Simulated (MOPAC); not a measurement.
# C4H5F3OS (s-ethyl trifluorothioacetate): PM6-D3H4

What is the vertical ionisation energy of C4H5F3OS (s-ethyl trifluorothioacetate) at PM6-D3H4? 

Program for the calculation: MOPAC 23.2.5.

8 further runs of the same task are left out: 5 that didn't finish, 3 set aside as unsound or not needed.

## 1. Starting point

The species is C4H5F3OS (14 atoms), meant as a singlet with charge 0. SMILES: `CCSC(=O)C(F)(F)F`. The shape was relaxed beforehand at PM6-D3H4. This is one conformer, not always the lowest.

Bond lengths: C1–C2 1.514 Å, C2–S3 1.827 Å, S3–C4 1.762 Å, C4–O5 1.191 Å, C4–C6 1.550 Å, C6–F7 1.337 Å, C6–F8 1.337 Å, C6–F9 1.338 Å, C1–H10 1.115 Å, C1–H11 1.117 Å, C1–H12 1.117 Å, C2–H13 1.118 Å, C2–H14 1.118 Å. Some angles: C1–C2–S3 110.2°, C2–S3–C4 103.7°, S3–C4–O5 127.2°, S3–C4–C6 108.6°, O5–C4–C6 124.2°, C4–C6–F7 113.9°, C4–C6–F8 113.7°, C4–C6–F9 113.2°, F7–C6–F8 104.9°, F7–C6–F9 105.0°.

## 2. Vibrational wavenumbers at PM6-D3H4

Input file input.mop:

```
PM6-D3H4 FORCE THERMO(200,600,200) AUX(PRECISION=6) T=10M THREADS=1
PM6-D3H4 frequencies

C      1.430240 1     0.101014 1    -1.762979 1
C      0.494835 1     1.140863 1    -1.184288 1
S      0.289775 1     0.875794 1     0.611867 1
C     -0.907726 1    -0.412683 1     0.708692 1
O     -1.450273 1    -0.962211 1    -0.198362 1
C     -1.169190 1    -0.732885 1     2.202648 1
F     -0.166159 1    -0.382962 1     3.015287 1
F     -1.373127 1    -2.031904 1     2.446184 1
F     -2.247533 1    -0.110970 1     2.693939 1
H      2.403198 1     0.083363 1    -1.217757 1
H      1.631943 1     0.334479 1    -2.836681 1
H      0.973016 1    -0.916946 1    -1.709633 1
H      0.920604 1     2.170991 1    -1.274581 1
H     -0.505896 1     1.100656 1    -1.681056 1
```

The run is started by

```
$ mopac input.mop
```

input.out (excerpt; [...] marks lines left out):

```text
MOPAC v23.2.5
PM6-D3H4 CALCULATION RESULTS
[...]
           Empirical Formula: C4 H5 O S F3  =    14 atoms
      MOLECULAR POINT GROUP   :   C1
[...]
 DIPOLE           X         Y         Z       TOTAL
 POINT-CHG.    -0.937    -2.792     2.079     3.605
 HYBRID        -0.034     0.013     0.124     0.129
 SUM           -0.971    -2.780     2.203     3.677
          GRADIENT NORM =   0.04906
[...]
          ZERO POINT ENERGY      53.179 KCAL/MOL
[...]
 FREQUENCY            14.14         C  1 -- C  2         +15.1% (999.0%)      0.0%
[...]
 FREQUENCY            39.12         C  1 -- C  2         +24.7% (999.0%)      0.0%
[...]
 FREQUENCY          2657.73         C  1 -- H 11         +60.5% ( 80.8%)     99.2%
[...]
 FREQUENCY          2664.25         C  1 -- H 10         +55.9% ( 77.5%)     99.1%
[...]
 FREQUENCY          2746.72         C  2 -- H 13         +50.4% ( 69.0%)     97.8%
[...]
 FREQUENCY          2846.88         C  1 -- H 10         +34.0% ( 54.8%)     97.7%
[...]
   TEMP. (K)   PARTITION FUNCTION   H.O.F.    ENTHALPY  HEAT CAPACITY ENTROPY
                                   KCAL/MOL   CAL/MOLE    CAL/K/MOL  CAL/K/MOL
 298.00  VIB.     0.1462D+05                  4776.9355    28.2730    35.0879
         ROT.     0.6695D+06                   888.2803     2.9808    29.6378
         INT.     0.9790D+10                  5665.2158    31.2538    64.7257
         TRA.     0.1923D+28                  1480.4672     4.9680    41.0819
         TOT.                     -194.279    7145.6830    36.2218   105.8076
 200.00  VIB.     0.9140D+03                  2362.0849    20.9153    25.3589
         ROT.     0.3681D+06                   596.1613     2.9808    28.4491
[...]
           FORCE CONSTANT IN CARTESIAN COORDINATES (Millidynes/A)
    ATOM   CHEMICAL       X               Y               Z
   NUMBER   SYMBOL  FORCE CONSTANT  FORCE CONSTANT  FORCE CONSTANT
      1       C        7.160483        6.200433        6.238987
      2       C        6.794645        4.538162        6.132229
      3       S        0.901408        3.505946        3.784407
      4       C        3.498543        8.020637       10.136741
      5       O        1.821969        4.880396        8.687720
      6       C        8.435644        8.257059        8.833926
      7       F        0.932300        2.604042        6.283897
      8       F        2.851375        2.611804        4.209086
      9       F        7.403929        0.754846        1.484791
     10       H        1.219151        1.669825        2.642827
[...]
 * JOB ENDED NORMALLY *
[...]
```

Wall time 0.84 s (1 thread of Arm Neoverse N1, shared host).

## 3. The doublet cation: the energy at PM6-D3H4

Input file c4h5f3os.mop:

```
PM6-D3H4 1SCF CHARGE=1 DISP AUX(PRECISION=9) THREADS=1
C4H5F3OS energy

C      1.430240 1     0.101014 1    -1.762979 1
C      0.494835 1     1.140863 1    -1.184288 1
S      0.289775 1     0.875794 1     0.611867 1
C     -0.907726 1    -0.412683 1     0.708692 1
O     -1.450273 1    -0.962211 1    -0.198362 1
C     -1.169190 1    -0.732885 1     2.202648 1
F     -0.166159 1    -0.382962 1     3.015287 1
F     -1.373127 1    -2.031904 1     2.446184 1
F     -2.247533 1    -0.110970 1     2.693939 1
H      2.403198 1     0.083363 1    -1.217757 1
H      1.631943 1     0.334479 1    -2.836681 1
H      0.973016 1    -0.916946 1    -1.709633 1
H      0.920604 1     2.170991 1    -1.274581 1
H     -0.505896 1     1.100656 1    -1.681056 1
```

The run is started by

```
$ mopac c4h5f3os.mop
```

c4h5f3os.out (excerpt; [...] marks lines left out):

```text
MOPAC v23.2.5
PM6-D3H4 CALCULATION RESULTS
[...]
           Empirical Formula: C4 H5 O S F3  =    14 atoms
      MOLECULAR POINT GROUP   :   C1
[...]
     SCF FIELD WAS ACHIEVED
[...]
                              SUM =         27.07301 KCAL/MOL = FINAL HEAT OF FORMATION
          TOTAL ENERGY            =      -2428.29620 EV
          ELECTRONIC ENERGY       =      -8799.21045 EV
          CORE-CORE REPULSION     =       6370.91425 EV
          COSMO AREA              =        161.72 SQUARE ANGSTROMS
          COSMO VOLUME            =        157.90 CUBIC ANGSTROMS
          IONIZATION POTENTIAL    =         15.777556 EV
          ALPHA SOMO LUMO (EV)    =        -15.993 -6.845
          BETA  SOMO LUMO (EV)    =        -15.778 -9.078
          NO. OF ALPHA ELECTRONS  =         27
          NO. OF BETA  ELECTRONS  =         26
          MOLECULAR WEIGHT        =        158.1381         POINT GROUP:  C1
[...]
              NET ATOMIC CHARGES AND DIPOLE CONTRIBUTIONS
  ATOM NO.   TYPE          CHARGE      No. of ELECS.   s-Pop       p-Pop       d-Pop
    1          C          -0.451952        4.4520     1.09231     3.35965
    2          C          -0.342933        4.3429     1.13360     3.20933
    3          S           0.639191        5.3608     1.91092     3.27294     0.17695
    4          C           0.220380        3.7796     1.17580     2.60382
    5          O          -0.130004        6.1300     1.85774     4.27227
    6          C           0.322276        3.6777     1.18903     2.48869
    7          F          -0.122486        7.1225     1.97184     5.15065
    8          F          -0.071402        7.0714     1.97293     5.09848
    9          F          -0.086672        7.0867     1.97276     5.11391
   10          H           0.182053        0.8179     0.81795
   11          H           0.217086        0.7829     0.78291
   12          H           0.182814        0.8172     0.81719
[...]
 DIPOLE           X         Y         Z       TOTAL
 POINT-CHG.     4.198     4.623    -5.380     8.243
 HYBRID         0.026     0.148    -0.097     0.179
 SUM            4.224     4.771    -5.477     8.403
[...]
                    (S**2)  =    0.767577
[...]
 * JOB ENDED NORMALLY *
[...]
```

It took 0.06 s on 1 thread of Arm Neoverse N1, shared host.

## 4. Summary of results

At PM6-D3H4:

| quantity | value |
| --- | --- |
| run 2, PM6-D3H4: heat of formation | -194.3 kcal/mol |
| run 2, PM6-D3H4: lowest harmonic wavenumber | 14 cm⁻¹ |
| run 2, PM6-D3H4: highest harmonic wavenumber | 2847 cm⁻¹ |
| run 2, PM6-D3H4: zero-point energy | 222.5 kJ/mol |
| doublet cation: total energy | -89.23824 Eh |
| doublet cation: HOMO energy (over α and β) | -15.78 eV |
| doublet cation: LUMO energy (over α and β) | -9.08 eV |
| doublet cation: dispersion energy | -5.49 kJ/mol |
| doublet cation: heat of formation | 27.1 kcal/mol |
| doublet cation: ⟨S²⟩ | 0.768 |
| vertical ionisation energy (to the doublet cation) | 9.599 eV |

Removing an electron at fixed nuclei costs 9.60 eV (926 kJ/mol). All 36 modes (run 2, PM6-D3H4) are real, though the softest (14 cm⁻¹) is within numerical noise.
